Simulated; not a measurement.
# La: what a guessed cell relaxes into, part 2 of 2

The task: take a trial cell of La to zero force and stress.

DFT PBE, scalar-relativistic, plane waves, PAW. Earlier steps stand in the parts before.

**4. Full relaxation**

The end of the coarse run is made exact in the group found at a tolerance of 0.06 Å and reduced to its primitive cell.

Contents of input.yaml:

```yaml
crystal:
  lattice:
    - [5.007618473, 0.0, 0.0]
    - [0.0, 5.007618473, 0.0]
    - [0.0, 0.0, 5.007618473]
  atoms:
    - { symbol: La, position: [0.0, 0.5, 0.5] }
    - { symbol: La, position: [0.5, 0.0, 0.5] }
    - { symbol: La, position: [0.5, 0.5, 0.0] }
basis:
  ecutwfc: 420
kpoints:
  mp_grid: { grid: [10, 10, 10] }
hamiltonian:
  xc: pbe
scf:
  occupations: { method: gaussian, width: 0.1 }
output:
  forces: true
  stress: true
  eigenvalues: true
relax:
  adjacent_minimum: "off"
  f_tol: 0.01
  max_steps: 80
  cell: { stress_tol: 0.05 }
```

Launch:

```console
$ dft run input.yaml --threads 1 --pin off --max-ram 2048MiB --backend cpu --events-out ev --progress --plain --runs-dir out
```

The program printed, shortened:

```text
Warning: RAYON_NUM_THREADS=1 ignored (pool sized by the plan → 1); use --threads N
[...]
Pseudopotentials: kind: paw
Pseudopotential: La, paw, valence charge 11, recommended cutoff 420 eV (normal), La.paw
Functional definition: PBE
[...]
Crystal: 3 atoms, lattice volume = 125.572 Å³
Basis set: ecut = 420 eV, 2517 PW (Γ), exchange–correlation on 72×72×72 points (8 copies of the dense FFT grid, shifted against one another)
Bands: 21, of which v1, the nominal top of the filled ones, is band 17 counted from 1 (16 counted from 0)
Symmetry: 48 space group operations
Space group: Pm-3m (ITA 221), of the structure as read, at distance tolerance 5.0e-5 Å
k-points: 56 of 1000
[...]
SCF iter   1: F=—  HF=-18748.527675 eV  |F-HF|=—  |Δ(HF+E_count)|=         —  Δρ=4.40e-3  dr2=4.06e-2  ethr=1.77e-3  ⟨swp⟩=5.6  Hψ=5901  notcnv=0
[...]
       -0.000000       0.000000       0.000117
  P = ⅓ Tr σ = 0.0001 GPa (0.001 kbar)
--- Band table (eV; the first three rows and the last of 56) ---
  k-point 0: bands = ["-23.7720", "-23.4240", "-23.4240", "-8.0084", "-8.0084", "-8.0084", "-7.1471", "-7.1471", "-7.1471", "-6.6285", "-6.6285", "-6.6285", "6.3788", "6.8917", "8.3550", "8.3550", "8.3550", "8.4165", "8.4165", "10.5129", "10.8258"]
[...]
--- Relaxed structure (3 steps of the walk, 3 accepted, 1 SCFs on fresh bases) ---
  F+E_penalty+E_count = -18748.52610423 eV   max|allowed force component| = 7.176e-31 eV/Å   (the final SCF, on the basis selected at the relaxed cell)
  cell:  # Å, volume = 126.7406 Å³
    - [5.023101220752821, -3.143679398807082e-33, 6.419766481290787e-35]
    - [-3.143679398807082e-33, 5.023101220752821, -1.6049416203226967e-35]
    - [6.419766481290787e-35, -1.6049416203226967e-35, 5.023101220752821]
  atoms:
    - { symbol: La, position: [3.3385414581333053e-37, 0.5, 0.5] }
    - { symbol: La, position: [0.5, -1.0015624375531184e-37, 0.5] }
    - { symbol: La, position: [0.5, 0.5, -6.677082916258739e-38] }
```

It took 27 s on 1 thread of Intel Xeon 6975P-C (Granite Rapids), shared host; peak memory 0.51 GiB.

Step by step:

```csv
step,E - E(step 1) (eV/cell),largest force component (eV/Å),pressure (GPa),volume (Å³)
1,0.0000,0.0000,0.17,125.57
2,-0.0005,0.0000,0.07,126.28
3,-0.0006,0.0000,0.00,126.74
4,-0.0006,0.0000,0.00,126.74
```

Step 1 is the start. Step 4 repeats the geometry before it on a plane-wave basis chosen anew for that cell, so its energy need not be comparable with the rows above.

|  | before | after | change |
| --- | --- | --- | --- |
| a (Å) | 5.008 | 5.023 | +0.3 % |
| b (Å) | 5.008 | 5.023 | +0.3 % |
| c (Å) | 5.008 | 5.023 | +0.3 % |
| volume (Å³/atom) | 41.86 | 42.25 | +0.9 % |
| shortest distance (Å) | 3.541 | 3.552 | +0.3 % |
| space group (0.01 Å) | Pm-3m | Pm-3m | same |

Forces and stress were held to the start's 48 operations: a distortion of lower symmetry was not tested.

**5. Variant: hubbard.sites [{species: La, l: f, u_eff: 6.0}], hubbard.double_counting amf**

Contents of input.yaml:

```yaml
crystal:
  lattice:
    - [5.0231012208, 0.0, 0.0]
    - [0.0, 5.0231012208, 0.0]
    - [0.0, 0.0, 5.0231012208]
  atoms:
    - { symbol: La, position: [0.0, 0.5, 0.5] }
    - { symbol: La, position: [0.5, 0.0, 0.5] }
    - { symbol: La, position: [0.5, 0.5, 0.0] }
basis:
  ecutwfc: 420
kpoints:
  mp_grid: { grid: [10, 10, 10] }
hamiltonian:
  xc: pbe
  hubbard: { sites: [{ species: La, l: f, u_eff: 6.0 }], double_counting: amf }
scf:
  occupations: { method: gaussian, width: 0.1 }
output:
  forces: true
  eigenvalues: true
  stress: true
```

Launch:

```console
$ dft run input.yaml --threads 1 --pin off --max-ram 2048MiB --backend cpu --events-out ev --progress --plain --runs-dir out
```

The program printed, shortened:

```text
Warning: RAYON_NUM_THREADS=1 ignored (pool sized by the plan → 1); use --threads N
La: projections on atomic orbitals take those of the free atom [Kr 4d10] 4f0 5s2 5p6 5d1 6s2, of charge +0.00 (hamiltonian.pseudopotentials.projection_atoms); the dataset's partial waves leave at most 1.9e-5 of an orbital's norm unspanned inside its sphere
[...]
[... 3 set-up lines as earlier in the session ...]
[...]
Crystal: 3 atoms, lattice volume = 126.741 Å³
Basis set: ecut = 420 eV, 2517 PW (Γ), exchange–correlation on 72×72×72 points (8 copies of the dense FFT grid, shifted against one another)
Bands: 21, of which v1, the nominal top of the filled ones, is band 17 counted from 1 (16 counted from 0)
[... 2 set-up lines as earlier in the session ...]
[...]
SCF converged after 8 iterations
Free energy (F): -18748.527980 eV
[...]
E sigma→0 (E₀):  -18748.512868 eV
Entropy (-TS):   -0.030226 eV (-10.075 meV/atom)
Fermi energy:    9.160699 eV
[...]
DFT+U double counting: amf (around mean field; hamiltonian.hubbard.double_counting)
--- Forces (eV/Å), atoms counted from 1 ---
  atom   1  La     0.00000000     0.00000000     0.00000000
  atom   2  La     0.00000000    -0.00000000     0.00000000
  atom   3  La     0.00000000    -0.00000000     0.00000000
[...]
--- Stress (GPa, compression-positive) ---
       -0.007198       0.000000       0.000000
        0.000000      -0.007198       0.000000
        0.000000       0.000000      -0.007198
  P = ⅓ Tr σ = -0.0072 GPa (-0.072 kbar)
--- Band table (eV; the first three rows and the last of 56) ---
  k-point 0: bands = ["-23.7700", "-23.4219", "-23.4219", "-8.0069", "-8.0069", "-8.0069", "-7.1456", "-7.1456", "-7.1456", "-6.6267", "-6.6267", "-6.6267", "6.3794", "6.8919", "8.3556", "8.3556", "8.3556", "8.4166", "8.4166", "10.4982", "10.8375"]
[...]
Occupation matrices written to <dir>
```

Run time: 10 s. Hardware: 1 thread of Intel Xeon 6975P-C (Granite Rapids), shared host; peak memory 0.69 GiB.

```tsv
run	ending	energy change	pressure (GPa)	gap (eV)	force (eV/Å)	cycles	time
step 4	converged	0	0.0	0.00	0.00	-	27 s
variant	converged	-0.6 meV/atom (U changed: no physical gain or loss)	0.0	0.00	0.00	8	10 s
```

Changing the Hubbard U moves the energy by -0.6 meV/atom. The U term adds an energy of its own, so the shift says nothing about which run is better.

**6. Summary of results**

This closing draws on all 2 parts. Changes of volume or cell count from the first structure of part 1.

| quantity | value |
| --- | --- |
| symmetry at the end (tolerance 0.05 Å) | space group Pm-3m (No. 221) |
| conventional cell | a = 5.023 Å, b = 5.023 Å, c = 5.023 Å, α = 90.00°, β = 90.00°, γ = 90.00° |
| volume | 42.25 Å³/atom |
| energy over the standard state | +0.59 eV/atom |
| gap on the mesh | none (metal) |

In words: The space group Pm-3m (No. 221) is kept, and the volume per atom grows by 17.5 % from the first guess. It lies above the element's standard state, so it is metastable at best. No finished test with a distortion of lower symmetry is shown, so the end may be a saddle point. The runs treat La without spin-orbit coupling.
